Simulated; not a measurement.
# SnGe3: the cost of one run

Method: DFT PBE, scalar-relativistic, plane waves, PAW.

### 1 Starting point

The structure is orthorhombic, space group Cmmm (No. 65). The conventional cell has a = 6.241 Å, b = 8.825 Å, c = 3.120 Å, α = 90.00°, β = 90.00°, γ = 90.00°. Sn (site symmetry mmm) has 2 Sn at 3.12 Å and 10 Ge at 3.12 Å as nearest neighbours. Ge (site symmetry 2/m) has 8 Ge at 3.12 Å and 4 Sn at 3.12 Å as nearest neighbours. Ge (site symmetry mmm) is surrounded by 2 Sn at 3.12 Å and 10 Ge at 3.12 Å.

As a file:

```cif
data_structure
_symmetry_space_group_name_H-M 'Cmmm'
_symmetry_Int_Tables_number 65
_cell_length_a 6.2405
_cell_length_b 8.8254
_cell_length_c 3.1203
_cell_angle_alpha 90.000
_cell_angle_beta 90.000
_cell_angle_gamma 90.000
_cell_volume 171.85
loop_
_atom_site_label
_atom_site_type_symbol
_atom_site_symmetry_multiplicity
_atom_site_Wyckoff_symbol
_atom_site_fract_x
_atom_site_fract_y
_atom_site_fract_z
_atom_site_occupancy
Sn1 Sn 2 a 0.00000 0.00000 0.00000 1
Ge1 Ge 4 f 0.25000 0.25000 0.50000 1
Ge2 Ge 2 b 0.50000 0.00000 0.00000 1
```


### 2 Probe: one point on a coarse mesh

input.yaml

```yaml
crystal:
  lattice:
    - [3.12026127, -4.41271581, 0.0]
    - [3.12026127, 4.41271581, 0.0]
    - [0.0, 0.0, 3.12026127]
  atoms:
    - { symbol: Sn, position: [0.0, 0.0, 0.0] }
    - { symbol: Ge, position: [0.0, 0.5, 0.5] }
    - { symbol: Ge, position: [0.5, 0.0, 0.5] }
    - { symbol: Ge, position: [0.5, 0.5, 0.0] }
basis:
  ecutwfc: 420
kpoints:
  mp_grid: { grid: [4, 4, 6] }
hamiltonian:
  xc: pbe
scf:
  occupations: { method: gaussian, width: 0.1 }
  lower_state_search: "off"
output:
  forces: true
  stress: true
  eigenvalues: true
```

The run is started by

```console
> dft run input.yaml --threads 1 --pin off --max-ram 2560MiB --backend cpu --events-out ev --progress --plain --runs-dir out
```

What time and memory should one allow on 1 thread of Intel Xeon Platinum 8488C (Sapphire Rapids), shared host?

About 3.1 s, with a peak of 0.45 GiB.
